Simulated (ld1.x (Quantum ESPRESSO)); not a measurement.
# Ce: generating and testing a TM potential, part 2 of 2

Aim: build the potential from the settings below, then test how well it stands in for the atom: other configurations, scattering, ghost states and the plane-wave cutoff that it needs.

ld1.x (Quantum ESPRESSO) 7.5; LDA (PW92), scalar-relativistic. Step numbers count through all parts.

### Step 3. Testing the new file in other configurations

Ce.test.in

```
 &input
   title='Ce', zed=58., rel=1, dft='PW', iswitch=2,
   config='[Xe] 4f1 5d1 6s2 6p0'
 /
 &test
   file_pseudo='Ce.UPF', nconf=10,
   configts(1)='4f1 5d1 6s2 6p0',
   configts(2)='4f1 5d1 6s1 6p0',
   configts(3)='4f1 5d1 6s0 6p0',
   configts(4)='4f1 5d0 6s0 6p0',
   configts(5)='4f1 5d0 6s2 6p1',
   configts(6)='4f1 5d1 6s0 6p2',
   configts(7)='4f2 5d0 6s2 6p0',
   configts(8)='4f0 5d2 6s1 6p0',
   configts(9)='4f1 5d1 6s2 6p0', lsdts(9)=1,
   configts(10)='4f1 5d1 6s1 6p0', lsdts(10)=1
 /
```

Started as:

```bash
$ ld1.x < Ce.test.in > Ce.test.out
```

Ce.test.out, the pseudopotential blocks, each with the warnings that came before it:

```text
     ---------------------- Testing the pseudopotential ----------------------

     Ce
     scalar relativistic calculation

     atomic number is 58.00   valence charge is  4.00
     dft =PW   lsd =0 sic =0 latt =0  beta=0.20 tr2=1.0E-14
     mesh =1255 r(mesh) = 100.94310 xmin = -7.00 dx = 0.01250

     n l     nl             e AE (Ry)        e PS (Ry)    De AE-PS (Ry)
     4 3     4F   1( 1.00)       -0.41259       -0.41258       -0.00001
     3 2     5D   1( 1.00)       -0.23372       -0.23372        0.00000
     1 0     6S   1( 2.00)       -0.28525       -0.28525        0.00000
     2 1     6P   1( 0.00)       -0.10359       -0.10359       -0.00000

     eps = 1.3E-15  iter = 14

     Etot =  -17707.772626 Ry,   -8853.886313 Ha, -240926.520240 eV
     Etotps =   -15.437547 Ry,      -7.718773 Ha,    -210.038526 eV

     Ekin =      21.595690 Ry,      10.797845 Ha,     293.824329 eV
     Encl =     -30.085202 Ry,     -15.042601 Ha,    -409.330024 eV
     Ehrt =       4.745387 Ry,       2.372694 Ha,      64.564281 eV
     Ecxc =     -12.645054 Ry,      -6.322527 Ha,    -172.044722 eV
     (Ecc =      -9.687655 Ry,      -4.843827 Ha,    -131.807254 eV)
     Epseu=       0.951632 Ry,       0.475816 Ha,      12.947612 eV

     ---------------------- End of pseudopotential test ----------------------

     ---------------------- Testing the pseudopotential ----------------------

     Ce
     scalar relativistic calculation

     atomic number is 58.00   valence charge is  4.00
     dft =PW   lsd =0 sic =0 latt =0  beta=0.20 tr2=1.0E-14
     mesh =1255 r(mesh) = 100.94310 xmin = -7.00 dx = 0.01250

     n l     nl             e AE (Ry)        e PS (Ry)    De AE-PS (Ry)
     4 3     4F   1( 1.00)       -0.85223       -0.84528       -0.00695  !
     3 2     5D   1( 1.00)       -0.64305       -0.64230       -0.00075
     1 0     6S   1( 1.00)       -0.64293       -0.64332        0.00039
     2 1     6P   1( 0.00)       -0.41250       -0.41284        0.00034

     eps = 3.0E-16  iter = 12

     Etot =  -17707.312153 Ry,   -8853.656076 Ha, -240920.255185 eV
     Etotps =   -14.976944 Ry,      -7.488472 Ha,    -203.771702 eV
     dEtot_ae =       0.460473 Ry
     dEtot_ps =       0.460603 Ry,   Delta E=      -0.000130 Ry

     Ekin =      21.663659 Ry,      10.831830 Ha,     294.749098 eV
     Encl =     -28.403061 Ry,     -14.201531 Ha,    -386.443337 eV
     Ehrt =       3.293591 Ry,       1.646796 Ha,      44.811592 eV
     Ecxc =     -12.352394 Ry,      -6.176197 Ha,    -168.062889 eV
     (Ecc =      -9.687655 Ry,      -4.843827 Ha,    -131.807254 eV)
     Epseu=       0.821262 Ry,       0.410631 Ha,      11.173834 eV

     ---------------------- End of pseudopotential test ----------------------

     ---------------------- Testing the pseudopotential ----------------------

     Ce
     scalar relativistic calculation

     atomic number is 58.00   valence charge is  4.00
     dft =PW   lsd =0 sic =0 latt =0  beta=0.20 tr2=1.0E-14
     mesh =1255 r(mesh) = 100.94310 xmin = -7.00 dx = 0.01250

     n l     nl             e AE (Ry)        e PS (Ry)    De AE-PS (Ry)
     4 3     4F   1( 1.00)       -1.36116       -1.35749       -0.00367
     3 2     5D   1( 1.00)       -1.10449       -1.11043        0.00594  !
     1 0     6S   1( 0.00)       -1.02336       -1.03190        0.00854  !
     2 1     6P   1( 0.00)       -0.74094       -0.74948        0.00854  !

     eps = 3.1E-15  iter =  9

     Etot =  -17706.478597 Ry,   -8853.239299 Ha, -240908.914082 eV
     Etotps =   -14.140331 Ry,      -7.070165 Ha,    -192.388999 eV
     dEtot_ae =       1.294029 Ry
     dEtot_ps =       1.297216 Ry,   Delta E=      -0.003187 Ry

     Ekin =      21.752441 Ry,      10.876220 Ha,     295.957031 eV
     Encl =     -26.404030 Ry,     -13.202015 Ha,    -359.245136 eV
     Ehrt =       2.058299 Ry,       1.029149 Ha,      28.004581 eV
     Ecxc =     -12.023850 Ry,      -6.011925 Ha,    -163.592818 eV
     (Ecc =      -9.687655 Ry,      -4.843827 Ha,    -131.807254 eV)
     Epseu=       0.476811 Ry,       0.238405 Ha,       6.487343 eV

     ---------------------- End of pseudopotential test ----------------------

     Warning: n=1, l=0 expected 0 nodes, found 2
     Warning: n=2, l=1 expected 0 nodes, found 2
     Warning: n=3, l=2 expected 0 nodes, found 1
     ---------------------- Testing the pseudopotential ----------------------

     Ce
     scalar relativistic calculation

     atomic number is 58.00   valence charge is  4.00
     dft =PW   lsd =0 sic =0 latt =0  beta=0.20 tr2=1.0E-14
     mesh =1255 r(mesh) = 100.94310 xmin = -7.00 dx = 0.01250

     n l     nl             e AE (Ry)        e PS (Ry)    De AE-PS (Ry)
     4 3     4F   1( 1.00)       -2.13040       -2.20295        0.07256  !
     3 2     5D   1( 0.00)       -1.74938       -1.79228        0.04290  !
     1 0     6S   1( 0.00)       -1.52054       -1.52054        0.00000
     2 1     6P   1( 0.00)       -1.17304       -1.22393        0.05089  !

     eps = 1.5E-17  iter =  7

     Etot =  -17705.057563 Ry,   -8852.528782 Ha, -240889.579930 eV
     Etotps =   -12.696874 Ry,      -6.348437 Ha,    -172.749772 eV
     dEtot_ae =       2.715063 Ry
     dEtot_ps =       2.740673 Ry,   Delta E=      -0.025610 Ry

     Ekin =      20.423625 Ry,      10.211812 Ha,     277.877570 eV
     Encl =     -22.697920 Ry,     -11.348960 Ha,    -308.820937 eV
     Ehrt =       0.851051 Ry,       0.425526 Ha,      11.579143 eV
     Ecxc =     -11.273630 Ry,      -5.636815 Ha,    -153.385548 eV
     (Ecc =      -9.687655 Ry,      -4.843827 Ha,    -131.807254 eV)

     ---------------------- End of pseudopotential test ----------------------

     ---------------------- Testing the pseudopotential ----------------------

     Ce
     scalar relativistic calculation

     atomic number is 58.00   valence charge is  4.00
     dft =PW   lsd =0 sic =0 latt =0  beta=0.20 tr2=1.0E-14
     mesh =1255 r(mesh) = 100.94310 xmin = -7.00 dx = 0.01250

     n l     nl             e AE (Ry)        e PS (Ry)    De AE-PS (Ry)
     4 3     4F   1( 1.00)       -0.63713       -0.67598        0.03885  !
     3 2     5D   1( 0.00)       -0.38472       -0.39325        0.00853  !
     1 0     6S   1( 2.00)       -0.37467       -0.37400       -0.00067
     2 1     6P   1( 1.00)       -0.16342       -0.16191       -0.00151

     eps = 3.0E-15  iter = 14

     Etot =  -17707.598179 Ry,   -8853.799089 Ha, -240924.146766 eV
     Etotps =   -15.258431 Ry,      -7.629215 Ha,    -207.601524 eV
     dEtot_ae =       0.174447 Ry
     dEtot_ps =       0.179116 Ry,   Delta E=      -0.004669 Ry

     Ekin =      20.695338 Ry,      10.347669 Ha,     281.574415 eV
     Encl =     -28.889046 Ry,     -14.444523 Ha,    -393.055494 eV
     Ehrt =       4.206627 Ry,       2.103314 Ha,      57.234077 eV
     Ecxc =     -12.336392 Ry,      -6.168196 Ha,    -167.845166 eV
     (Ecc =      -9.687655 Ry,      -4.843827 Ha,    -131.807254 eV)
     Epseu=       1.065043 Ry,       0.532521 Ha,      14.490646 eV

     ---------------------- End of pseudopotential test ----------------------

     ---------------------- Testing the pseudopotential ----------------------

     Ce
     scalar relativistic calculation

     atomic number is 58.00   valence charge is  4.00
     dft =PW   lsd =0 sic =0 latt =0  beta=0.20 tr2=1.0E-14
     mesh =1255 r(mesh) = 100.94310 xmin = -7.00 dx = 0.01250

     n l     nl             e AE (Ry)        e PS (Ry)    De AE-PS (Ry)
     4 3     4F   1( 1.00)       -0.57350       -0.57033       -0.00317
     3 2     5D   1( 1.00)       -0.36187       -0.36291        0.00104
     1 0     6S   1( 0.00)       -0.37437       -0.37472        0.00036
     2 1     6P   1( 2.00)       -0.17338       -0.17304       -0.00034

     eps = 2.8E-15  iter = 12

     Etot =  -17707.390588 Ry,   -8853.695294 Ha, -240921.322348 eV
     Etotps =   -15.054891 Ry,      -7.527446 Ha,    -204.832230 eV
     dEtot_ae =       0.382038 Ry
     dEtot_ps =       0.382656 Ry,   Delta E=      -0.000618 Ry

     Ekin =      21.874371 Ry,      10.937185 Ha,     297.615974 eV
     Encl =     -29.543919 Ry,     -14.771960 Ha,    -401.965496 eV
     Ehrt =       4.280346 Ry,       2.140173 Ha,      58.237079 eV
     Ecxc =     -12.494930 Ry,      -6.247465 Ha,    -170.002189 eV
     (Ecc =      -9.687655 Ry,      -4.843827 Ha,    -131.807254 eV)
     Epseu=       0.829241 Ry,       0.414621 Ha,      11.282401 eV

     ---------------------- End of pseudopotential test ----------------------

     Warning: convergence not achieved
     Warning: n=4, l=3 expected 0 nodes, found 1
     ---------------------- Testing the pseudopotential ----------------------

     Ce
     scalar relativistic calculation

     atomic number is 58.00   valence charge is  4.00
     dft =PW   lsd =0 sic =0 latt =0  beta=0.20 tr2=1.0E-14
     mesh =1255 r(mesh) = 100.94310 xmin = -7.00 dx = 0.01250

     n l     nl             e AE (Ry)        e PS (Ry)    De AE-PS (Ry)
     4 3     4F   1( 2.00)       -0.05867       -0.03400       -0.02467  !
     3 2     5D   1( 0.00)       -0.16440       -0.16440        0.00000
     1 0     6S   1( 2.00)       -0.26060       -0.26060        0.00000
     2 1     6P   1( 0.00)       -0.09567       -0.09567        0.00000

     eps = 1.9E-02  iter =201

     Etot =  -17707.801696 Ry,   -8853.900848 Ha, -240926.915763 eV
     Etotps =   -10.276851 Ry,      -5.138426 Ha,    -139.823683 eV
     dEtot_ae =      -0.029070 Ry
     dEtot_ps =       5.160696 Ry,   Delta E=      -5.189766 Ry

     Ekin =      -0.589197 Ry,      -0.294598 Ha,      -8.016428 eV
     Encl =       0.000000 Ry,       0.000000 Ha,       0.000000 eV
     Ehrt =       0.000000 Ry,       0.000000 Ha,       0.000000 eV
     Ecxc =      -9.687655 Ry,      -4.843827 Ha,    -131.807254 eV
     (Ecc =      -9.687655 Ry,      -4.843827 Ha,    -131.807254 eV)

     ---------------------- End of pseudopotential test ----------------------

     BEWARE! Errors in PS-KS equations
     ---------------------- Testing the pseudopotential ----------------------

     Ce
     scalar relativistic calculation

     atomic number is 58.00   valence charge is  4.00
     dft =PW   lsd =0 sic =0 latt =0  beta=0.20 tr2=1.0E-14
     mesh =1255 r(mesh) = 100.94310 xmin = -7.00 dx = 0.01250

     n l     nl             e AE (Ry)        e PS (Ry)    De AE-PS (Ry)
     4 3     4F   1( 0.00)       -1.31210       -1.31210        0.00000
     3 2     5D   1( 2.00)       -0.73535       -0.22060       -0.51474  !
     1 0     6S   1( 1.00)       -0.67746       -0.68349        0.00603  !
     2 1     6P   1( 0.00)       -0.43163       -0.43163        0.00000

     eps = 1.3E-27  iter =  7

     Etot =  -17706.921314 Ry,   -8853.460657 Ha, -240914.937545 eV
     Etotps =   -10.812354 Ry,      -5.406177 Ha,    -147.109571 eV
     dEtot_ae =       0.851312 Ry
     dEtot_ps =       4.625193 Ry,   Delta E=      -3.773880 Ry

     Ekin =      -1.124700 Ry,      -0.562350 Ha,     -15.302317 eV
     Encl =       0.000000 Ry,       0.000000 Ha,       0.000000 eV
     Ehrt =       0.000000 Ry,       0.000000 Ha,       0.000000 eV
     Ecxc =      -9.687655 Ry,      -4.843827 Ha,    -131.807254 eV
     (Ecc =      -9.687655 Ry,      -4.843827 Ha,    -131.807254 eV)

     ---------------------- End of pseudopotential test ----------------------

     ---------------------- Testing the pseudopotential ----------------------

     Ce
     scalar relativistic calculation

     atomic number is 58.00   valence charge is  4.00
     dft =PW   lsd =1 sic =0 latt =0  beta=0.20 tr2=1.0E-14
     mesh =1255 r(mesh) = 100.94310 xmin = -7.00 dx = 0.01250

     n l     nl             e AE (Ry)        e PS (Ry)    De AE-PS (Ry)
     4 3     4F   1( 1.00)       -0.43591       -0.46886        0.03295  !
     3 2     5D   1( 1.00)       -0.25132       -0.25146        0.00014
     1 0     6S   1( 1.00)       -0.29585       -0.29571       -0.00013
     2 1     6P   1( 0.00)       -0.10876       -0.10883        0.00008
     4 3     4F   2( 0.00)       -0.37959       -0.32374       -0.05585  !
     3 2     5D   2( 0.00)       -0.21031       -0.20771       -0.00259
     1 0     6S   2( 1.00)       -0.27155       -0.27142       -0.00013
     2 1     6P   2( 0.00)       -0.09708       -0.09696       -0.00012

     eps = 4.4E-15  iter = 12

     Etot =  -17707.796954 Ry,   -8853.898477 Ha, -240926.851239 eV
     Etotps =   -15.484772 Ry,      -7.742386 Ha,    -210.681061 eV
     dEtot_ae =      -0.024328 Ry
     dEtot_ps =      -0.047225 Ry,   Delta E=       0.022897 Ry

     Ekin =      21.875625 Ry,      10.937813 Ha,     297.633046 eV
     Encl =     -30.367028 Ry,     -15.183514 Ha,    -413.164468 eV
     Ehrt =       4.763358 Ry,       2.381679 Ha,      64.808788 eV
     Ecxc =     -12.706661 Ry,      -6.353330 Ha,    -172.882924 eV
     (Ecc =      -9.687655 Ry,      -4.843827 Ha,    -131.807254 eV)
     Epseu=       0.949933 Ry,       0.474967 Ha,      12.924497 eV

     ---------------------- End of pseudopotential test ----------------------

     ---------------------- Testing the pseudopotential ----------------------

     Ce
     scalar relativistic calculation

     atomic number is 58.00   valence charge is  4.00
     dft =PW   lsd =1 sic =0 latt =0  beta=0.20 tr2=1.0E-14
     mesh =1255 r(mesh) = 100.94310 xmin = -7.00 dx = 0.01250

     n l     nl             e AE (Ry)        e PS (Ry)    De AE-PS (Ry)
     4 3     4F   1( 1.00)       -0.87599       -0.90384        0.02785  !
     3 2     5D   1( 1.00)       -0.67149       -0.67188        0.00039
     1 0     6S   1( 1.00)       -0.67100       -0.67110        0.00010
     2 1     6P   1( 0.00)       -0.43293       -0.43337        0.00044
     4 3     4F   2( 0.00)       -0.81445       -0.75368       -0.06077  !
     3 2     5D   2( 0.00)       -0.59602       -0.59202       -0.00400
     1 0     6S   2( 0.00)       -0.59189       -0.59263        0.00073
     2 1     6P   2( 0.00)       -0.37141       -0.37187        0.00047

     eps = 7.3E-15  iter = 10

     Etot =  -17707.364843 Ry,   -8853.682422 Ha, -240920.972074 eV
     Etotps =   -15.052803 Ry,      -7.526401 Ha,    -204.803816 eV
     dEtot_ae =       0.407783 Ry
     dEtot_ps =       0.384744 Ry,   Delta E=       0.023039 Ry

     Ekin =      21.893776 Ry,      10.946888 Ha,     297.879998 eV
     Encl =     -28.647054 Ry,     -14.323527 Ha,    -389.763023 eV
     Ehrt =       3.315027 Ry,       1.657514 Ha,      45.103247 eV
     Ecxc =     -12.441765 Ry,      -6.220883 Ha,    -169.278842 eV
     (Ecc =      -9.687655 Ry,      -4.843827 Ha,    -131.807254 eV)
     Epseu=       0.827213 Ry,       0.413606 Ha,      11.254804 eV

     ---------------------- End of pseudopotential test ----------------------
```

2 tests gave no usable energy difference (4f2 5d0 6s2 6p0; 4f0 5d2 6s1 6p0).

The tests as a table, with energies relative to 4f1 5d1 6s2 6p0. Spin-polarised rows fill open shells by Hund's rule and count from the unpolarised reference. A star marks tests that logged a warning. The frozen-core shift comes from a second all-electron run, not shown, with the core orbitals held at their reference shape; it is that run's ΔE less the relaxed one.

```tsv
valence configuration	charge	ΔE all-electron (eV)	error AE − PS (meV)	frozen-core shift (meV)
4f1 5d1 6s1 6p0	+1	6.265	-1.8	+6.6
4f1 5d1 6s0 6p0	+2	17.606	-43	+53
4f1 5d0 6s0 6p0 *	+3	36.940	-348	+491
4f1 5d0 6s2 6p1	0	2.373	-64	+62
4f1 5d1 6s0 6p2	0	5.198	-8.4	+10
4f1 5d1 6s2 6p0 (spin-polarised)	0	-0.331	+312	+0.4
4f1 5d1 6s1 6p0 (spin-polarised)	+1	5.548	+313	+9.0
```

### Step 4. Scattering by logarithmic derivatives

Taken from the files of the generation run. The phase is arctan(r·u′/u) with u = r·R, unwrapped, with energies in Ry. A pole is an energy at which the radial function vanishes at the test radius. The pseudo phase is shifted by a multiple of π to meet the all-electron one at the reference energy. Levels narrower than the energy grid can be missing from the poles. The last column is the largest difference on the grid between −1 and +1 Ry.

| channel | radius (bohr) | reference (Ry) | poles AE | poles PS | window around the reference with phases within 0.05 rad (Ry) | largest difference near zero (rad) |
| --- | --- | --- | --- | --- | --- | --- |
| s | 4.09 | -0.29 | 0.58, 4.41 | 0.40, 1.32 | below 0.4 | 2.723 |
| p | 4.09 | -0.10 | -1.69, 1.27 | 0.92, 3.24 | -1.6 to 0.3 | 0.079 |
| d | 4.09 | -0.23 | -0.02, 2.60 | -0.02, 2.59 | below 4.2 | 0.001 |
| f | 4.09 | -0.41 | -0.41, 1.67, 4.62 | -0.41, 1.71, 4.85 | below 2.5 | 0.025 |

Phases (rad) along the scan:

```csv
E (Ry),s AE,s PS,d AE,d PS
-2.00,1.368,1.365,1.390,1.390
-1.52,1.322,1.318,1.359,1.359
-1.04,1.223,1.217,1.300,1.300
-0.56,0.816,0.808,1.085,1.085
-0.08,-1.138,-1.147,-1.494,-1.494
0.40,-1.518,-1.573,-1.815,-1.815
0.88,-1.639,-4.362,-2.297,-2.297
1.36,-1.745,-4.722,-4.163,-4.165
1.84,-1.964,-4.812,-4.557,-4.558
2.32,-3.379,-4.920,-4.671,-4.672
2.80,-4.418,-5.223,-4.738,-4.740
3.28,-4.587,-7.019,-4.801,-4.804
3.76,-4.656,-7.613,-4.895,-4.903
4.24,-4.700,-7.740,-5.196,-5.254
4.72,-4.735,-7.798,-7.177,-7.286
```

### Step 5. Cutoff and ghost test in a Bessel basis

This step uses the generator's waves and projectors in a separate script. Basis: spherical Bessel functions vanishing at 20 bohr, q² up to the cutoff; potential fixed at the reference.

All-electron valence levels (Ry): 6s -0.2853, 6p -0.1036, 5d -0.2337, 4f -0.4126. The lowest levels of each channel (Ry) by cutoff; the last column sums, over occupied levels, occupation times the distance from the level at 400 Ry. A positive value at high cutoff is not a bound level.

```csv
cutoff (Ry),s #1,s #2,s #3,p #1,p #2,p #3,d #1,d #2,f #1,Σ f·Δε (mRy)
8,-20.1420,-0.2851,0.0023,-2.6825,-0.1028,0.0467,-0.2157,0.0440,0.0927,523.6
15,-30.0386,-0.2853,-0.1142,-7.8359,-0.1035,0.0464,-0.2334,0.0426,0.0927,505.5
30,-39.8034,-3.4454,-0.2853,-16.7772,-0.1036,-0.0178,-0.2337,0.0425,0.0926,505.2
45,-42.9864,-7.0711,-0.2853,-21.8127,-0.5689,-0.1036,-0.2337,0.0425,0.0926,505.1
70,-44.1662,-11.1168,-0.2853,-24.8602,-1.4086,-0.1036,-2.2321,-0.2337,0.0920,504.6
100,-44.2546,-12.5160,-0.2853,-25.6687,-2.1115,-0.1036,-4.0667,-0.2337,-0.2532,159.4
160,-44.2586,-12.7447,-0.2853,-25.7239,-2.2875,-0.1036,-4.5425,-0.2337,-0.4111,1.5
180,-44.2597,-12.7450,-0.2853,-25.7245,-2.2878,-0.1036,-4.5435,-0.2337,-0.4122,0.4
230,-44.2605,-12.7472,-0.2853,-25.7260,-2.2882,-0.1036,-4.5438,-0.2337,-0.4124,0.2
400,-44.2606,-12.7481,-0.2853,-25.7264,-2.2886,-0.1036,-4.5445,-0.2337,-0.4126,0.0
```

The sum stays within 10 mRy from 160 Ry and within 1 mRy from 180 Ry. The sum leaves out empty levels, which can need more. Ghost test: ghost states, bound below the all-electron valence or empty levels of the same l: s at -602.2 eV, p at -350.0 eV, s at -173.4 eV, d at -61.8 eV, p at -31.1 eV.

### Step 6. What came out

This closing draws on all 2 parts.

```
                                                quantity                                                                             value
               cutoffs for 10 and 1 mRy, occupied levels                                                                 160 Ry and 180 Ry
                                            bound ghosts      s at -602.20 eV, p at -350.03 eV, s at -173.45 eV, d at -61.83 eV and 1 more
         largest test error (AE − PS), unpolarised tests  -348 meV, for 4f1 5d0 6s0 6p0 (one of 3 tests with a warning) (2 tests unsolved)
largest phase difference near zero energy, channels read                                                                         2.723 rad
```

What this shows: It has a bound ghost (s, p, d), a state that the atom doesn't have, and that rules the file out. By total energies transferability is poor: the largest error is 348 meV on 36.9 eV, for 4f1 5d0 6s0 6p0. Of the tests 2 gave no usable energy difference, which is a warning in itself. By its cutoff, 160 Ry for the looser tolerance, it is very hard. The slowest occupied level is 4f: taken alone it needs 180 Ry to come within 1 mRy, against 15 Ry for 5d. Near zero energy the largest phase difference among the channels read is 2.72 rad, in the s channel. In the s channel the atom's pole at 4.41 Ry sits lower, at 1.32 Ry, in the pseudo curve. All of this concerns the isolated atom, not yet a solid.

Timing: the run behind this needed 6.5 s of wall time on one thread of Arm Neoverse V1. The machine was shared with other jobs.
